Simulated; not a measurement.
# MoS: magnetic states

This session on MoS sets out to find which magnetic order is lowest.

Computed with an electronic-structure code (DFT PBE, scalar-relativistic, plane waves, PAW for the base; runs at other levels say so in their headings and inputs, unless a step's input says otherwise).

3 further runs of the same task are left out: 1 for a known fault of the program, 2 that didn't finish.

### 1 Starting point

It takes space group P6_3/mmc (No. 194, hexagonal). The conventional cell has a = 3.232 Å, b = 3.232 Å, c = 6.456 Å, α = 90.00°, β = 90.00°, γ = 120.00°. Mo (site symmetry -3m) has 6 S at 2.47 Å as nearest neighbours. S (site symmetry -6m2) has 6 Mo at 2.47 Å as nearest neighbours.

Coordinates:

```
Mo S
1.0
     3.23221    0.00000    0.00000
    -1.61610    2.79917    0.00000
     0.00000    0.00000    6.45600
Mo S
2 2
Direct
  0.00000 0.00000 0.00000
  0.00000 0.00000 0.50000
  0.33333 0.66667 0.25000
  0.66667 0.33333 0.75000
```

It is the result of an earlier relaxation at this level (volume 14.60 Å³/atom; gap on the mesh: none (metal)).

The structure is invented: a known structure type filled with these elements, not a reported compound.

### 2 Start: no spin polarisation, with r2SCAN

The input, input.yaml:

```yaml
crystal:
  lattice:
    - [3.2322079445, 0.0, 0.0]
    - [-1.6161039723, 2.7991741903, 0.0]
    - [0.0, 0.0, 6.4559983888]
  atoms:
    - { symbol: Mo, position: [0.0, 0.0, 0.0] }
    - { symbol: Mo, position: [0.0, 0.0, 0.5] }
    - { symbol: S, position: [0.3333333333, 0.6666666667, 0.25] }
    - { symbol: S, position: [0.6666666667, 0.3333333333, 0.75] }
basis:
  ecutwfc: 500
kpoints:
  mp_grid: { grid: [12, 12, 8] }
hamiltonian:
  xc: r2scan
scf:
  occupations: { method: gaussian, width: 0.1 }
  lower_state_search: "off"
output:
  forces: true
  stress: true
  eigenvalues: true
```

Started as:

```console
$ dft run input.yaml --threads 1 --pin off --max-ram 2560MiB --backend cpu --events-out ev --progress --plain --runs-dir out
```

The log of the run, cut to the lines that bear on the results:

```text
Warning: RAYON_NUM_THREADS=1 ignored (pool sized by the plan → 1); use --threads N
[...]
Pseudopotentials: kind: paw
Pseudopotential: Mo, paw, valence charge 14, recommended cutoff 500 eV (meta_gga), Mo.paw
Pseudopotential: S, paw, valence charge 6, recommended cutoff 500 eV (meta_gga), S.paw
Functional definition: r2SCAN
[...]
Crystal: 4 atoms, lattice volume = 58.411 Å³
Basis set: ecut = 500 eV, 1505 PW (Γ), exchange–correlation on 96×96×192 points (64 copies of the dense FFT grid, shifted against one another)
Bands: 24, of which v1, the nominal top of the filled ones, is band 20 counted from 1 (19 counted from 0)
Symmetry: 24 space group operations
Space group: P63/mmc (ITA 194), of the structure as read, at distance tolerance 3.9e-5 Å
k-points: 95 of 1152
[...]
SCF iter   1: F=-11748.336558 eV  HF=-11748.298003 eV  |F-HF|=3.86e-2  |Δ(HF+E_count)|=         —  Δρ=1.24e-2  dr2=5.84e-2  dr2_τ=6.03e-2  ethr=1.77e-3  ⟨swp⟩=5.4  Hψ=22562  notcnv=0
[...]
SCF iter   7: F=-11748.368702 eV  HF=-11748.368702 eV  |F-HF|=1.32e-8  |Δ(HF+E_count)|=   4.60e-7  Δρ=5.12e-6  dr2=9.50e-9  dr2_τ=1.03e-9  ethr=2.50e-10  ⟨swp⟩=9.6  Hψ=12557  notcnv=0
[...]
SCF converged after 7 iterations
Free energy (F): -11748.368702 eV
[...]
E sigma→0 (E₀):  -11748.362252 eV
Entropy (-TS):   -0.012900 eV (-3.225 meV/atom)
Fermi energy:    17.640886 eV
[...]
--- Forces (eV/Å), atoms counted from 1 ---
  atom   1  Mo     0.00000000     0.00000000    -0.00000000
  atom   2  Mo     0.00000000     0.00000000     0.00000000
  atom   3  S      0.00000000    -0.00000000    -0.00000000
  atom   4  S      0.00000000     0.00000000     0.00000000
[...]
--- Stress (GPa, compression-positive) ---
       -0.571084      -0.000000      -0.000000
        0.000000      -0.571084      -0.000000
       -0.000000      -0.000000      -2.752161
  P = ⅓ Tr σ = -1.2981 GPa (-12.981 kbar)
--- Band table (eV; the first three rows and the last of 95) ---
[...]
```

Wall time 18 s (1 thread of Arm Neoverse V2, shared host); peak memory 0.53 GiB.

Read-out: -2937.0906 eV/atom at zero smearing, pressure -1.30 GPa and no gap on the mesh.

### 3 Start: large parallel starting moments, with r2SCAN

Changes to input.yaml since step 2:

```diff
@@ -6,4 +6,4 @@
   atoms:
-    - { symbol: Mo, position: [0.0, 0.0, 0.0] }
-    - { symbol: Mo, position: [0.0, 0.0, 0.5] }
+    - { symbol: Mo, position: [0.0, 0.0, 0.0], spin: 3.5 }
+    - { symbol: Mo, position: [0.0, 0.0, 0.5], spin: 3.5 }
     - { symbol: S, position: [0.3333333333, 0.6666666667, 0.25] }
@@ -23 +23,4 @@
   eigenvalues: true
+  populations: true
+magnetization:
+  spin_polarized: true
```

Started as:

```console
$ dft run input.yaml --threads 1 --pin off --max-ram 2560MiB --backend cpu --events-out ev --progress --plain --runs-dir out
```

The log of the run, cut to the lines that bear on the results:

```text
Warning: RAYON_NUM_THREADS=1 ignored (pool sized by the plan → 1); use --threads N
[...]
[... 4 set-up lines as earlier in the session ...]
[...]
Crystal: 4 atoms, lattice volume = 58.411 Å³
Basis set: ecut = 500 eV, 1505 PW (Γ), exchange–correlation on 96×96×192 points (64 copies of the dense FFT grid, shifted against one another)
Bands: 29, of which v1, the nominal top of the filled ones, is band 20 counted from 1 (19 counted from 0)
[... 2 set-up lines as earlier in the session ...]
Magnetic group: BNS 194.263 (UNI 1493), of the structure as read, at distance tolerance 3.9e-5 Å
k-points: 95 of 1152
[...]
Starting moments: Σ|m| = 7 μB on 2 of 4 sites
[...]
WARN: the starting moments were not kept: the SCF closed with an absolute magnetisation of 1.5e-5 μB, where they sum to 7 μB in size (2 sites). That is at most 0.1 of that sum. Measured as dr2_m measures the in/out step, that magnetisation stands 4.2e-11 eV from none, at or under the [...]
Per-site moments (μB) at R_I (Å): [(-5.729697627309668e-6, 1.0177457691075609), (-5.7296976273123615e-6, 1.0177457691075609), (-2.3072513658176797e-7, 1.0177457691075609), (-2.3072513665467477e-7, 1.0177457691075609)]
Free energy (F): -11748.368702 eV
[...]
E sigma→0 (E₀):  -11748.362252 eV
Entropy (-TS):   -0.012900 eV (-3.225 meV/atom)
Fermi energy:    17.640907 eV
[...]
--- Forces (eV/Å), atoms counted from 1 ---
  atom   1  Mo     0.00000000    -0.00000000     0.00000000
  atom   2  Mo     0.00000000    -0.00000000     0.00000000
  atom   3  S     -0.00000000    -0.00000000    -0.00000000
  atom   4  S      0.00000000     0.00000000     0.00000000
[...]
--- Stress (GPa, compression-positive) ---
       -0.570835      -0.000000      -0.000000
       -0.000000      -0.570835      -0.000000
       -0.000000      -0.000000      -2.752338
  P = ⅓ Tr σ = -1.2980 GPa (-12.980 kbar)
--- Band table (eV; the first three rows and the last of 190) ---
[...]
--- Löwdin populations: 4 sites ---
  site symbol       q [e]    m [muB]
     0     Mo     13.8837    -0.0000
     1     Mo     13.8837    -0.0000
     2      S      5.9461    -0.0000
     3      S      5.9461    -0.0000
  spilling = 0.008507 (of n_electrons = 40.000000)
```

Wall time 69 s (1 thread of Arm Neoverse V2, shared host); peak memory 0.64 GiB.

Read-out: -2937.0906 eV/atom at zero smearing, pressure -1.30 GPa and no gap on the mesh. The moments have vanished. The log warns that the starting moments were lost; that the state wasn't tested for a lower one.

### 4 Which state is lowest with r2SCAN

All runs keep the base geometry. Energies are extrapolated to zero smearing. The moments by site are integrated in spheres around the atoms, sized by the neighbour distance.

```
                          start                    ends  energy above the lowest (meV/atom)  site moments (μB)  gap on the mesh (eV)  pressure (GPa)  CPU time
                        no spin  non-magnetic (imposed)                                0.00               none                 metal            -1.3      18 s
large parallel starting moments            non-magnetic                                0.00     none over 0.05                 metal            -1.3      70 s
```

### 5 Results

```
                  quantity                                      value
magnetic state with r2SCAN  non-magnetic from all starts in the table
```

What this shows: No start in the table with r2SCAN keeps a moment.
